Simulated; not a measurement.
**Si2SnSe2: what a guessed cell relaxes into**

The task: take a trial cell of Si2SnSe2 to zero force and stress.

Method: DFT PBE, scalar-relativistic, plane waves, PAW.

### 1 The system as given

Symmetry: Fd-3m, No. 227, cubic system. The conventional cell has a = 9.602 Å, b = 9.602 Å, c = 9.602 Å, α = 90.00°, β = 90.00°, γ = 90.00°. Around Si (site symmetry -3m) lie 6 Si at 3.39 Å and 6 Se at 3.39 Å. Sn (site symmetry -43m) is surrounded by 4 Se at 2.08 Å. Se (site symmetry -3m) is surrounded by 2 Sn at 2.08 Å.

Structure file:

```xyz
10
Lattice="0.0000 4.8010 4.8010 4.8010 0.0000 4.8010 4.8010 4.8010 0.0000" Properties=species:S:1:pos:R:3 pbc="T T T"
Si    6.0013    6.0013    6.0013
Si    3.6008    3.6008    6.0013
Si    3.6008    6.0013    3.6008
Si    6.0013    3.6008    3.6008
Sn    0.0000    0.0000    0.0000
Sn    2.4005    2.4005    2.4005
Se    1.2003    1.2003    1.2003
Se    3.6008    3.6008    1.2003
Se    3.6008    1.2003    3.6008
Se    1.2003    3.6008    3.6008
```

The cell is invented: random cell by space group and Wyckoff sites (Fd-3m, No. 227). Lengths come from tabulated atomic sizes and are only a guess.

### 2 Probe: one point on a coarse mesh

The input, input.yaml:

```yaml
crystal:
  lattice:
    - [0.0, 4.80101829, 4.80101829]
    - [4.80101829, 0.0, 4.80101829]
    - [4.80101829, 4.80101829, 0.0]
  atoms:
    - { symbol: Si, position: [0.625, 0.625, 0.625] }
    - { symbol: Si, position: [0.625, 0.625, 0.125] }
    - { symbol: Si, position: [0.625, 0.125, 0.625] }
    - { symbol: Si, position: [0.125, 0.625, 0.625] }
    - { symbol: Sn, position: [0.0, 0.0, 0.0] }
    - { symbol: Sn, position: [0.25, 0.25, 0.25] }
    - { symbol: Se, position: [0.125, 0.125, 0.125] }
    - { symbol: Se, position: [0.125, 0.125, 0.625] }
    - { symbol: Se, position: [0.125, 0.625, 0.125] }
    - { symbol: Se, position: [0.625, 0.125, 0.125] }
basis:
  ecutwfc: 420
kpoints:
  mp_grid: { grid: [4, 4, 4] }
hamiltonian:
  xc: pbe
scf:
  occupations: { method: gaussian, width: 0.1 }
  lower_state_search: "off"
output:
  forces: true
  stress: true
  eigenvalues: true
```

Run with:

```console
dft run input.yaml --threads 1 --pin off --max-ram 2560MiB --backend cpu --events-out ev --progress --plain --runs-dir out
```

Log, shortened:

```text
[...]
SCF converged after 8 iterations
Free energy (F): -36440.034302 eV
[...]
E sigma→0 (E₀):  -36440.009300 eV
Entropy (-TS):   -0.050004 eV (-5.000 meV/atom)
Fermi energy:    9.701863 eV
[...]
--- Forces (eV/Å), atoms counted from 1 ---
  atom   1  Si    -0.00000000     0.00000000     0.00000000
  atom   2  Si    -0.00000000     0.00000000     0.00000000
  atom   3  Si    -0.00000000     0.00000000    -0.00000000
  atom   4  Si    -0.00000000    -0.00000000    -0.00000000
  atom   5  Sn     0.00000000    -0.00000000    -0.00000000
  atom   6  Sn     0.00000000     0.00000000     0.00000000
  atom   7  Se     0.00000000    -0.00000000     0.00000000
  atom   8  Se     0.00000000     0.00000000     0.00000000
[...]
--- Stress (GPa, compression-positive) ---
       45.008078      -0.000000      -0.000000
        0.000000      45.008078       0.000000
        0.000000      -0.000000      45.008078
  P = ⅓ Tr σ = 45.0081 GPa (450.081 kbar)
--- Band table (eV; the first three rows and the last of 8) ---
[...]
```

Run time: 5.7 s. Hardware: 1 thread of Intel Xeon Platinum 8488C (Sapphire Rapids), shared host; peak memory 0.57 GiB.

Read-out: pressure 45.0 GPa, largest force 0.00 eV/Å, gap on this mesh none (metal). A guess like this is first relaxed loosely on the coarse mesh.

[end of part 1 of 3]
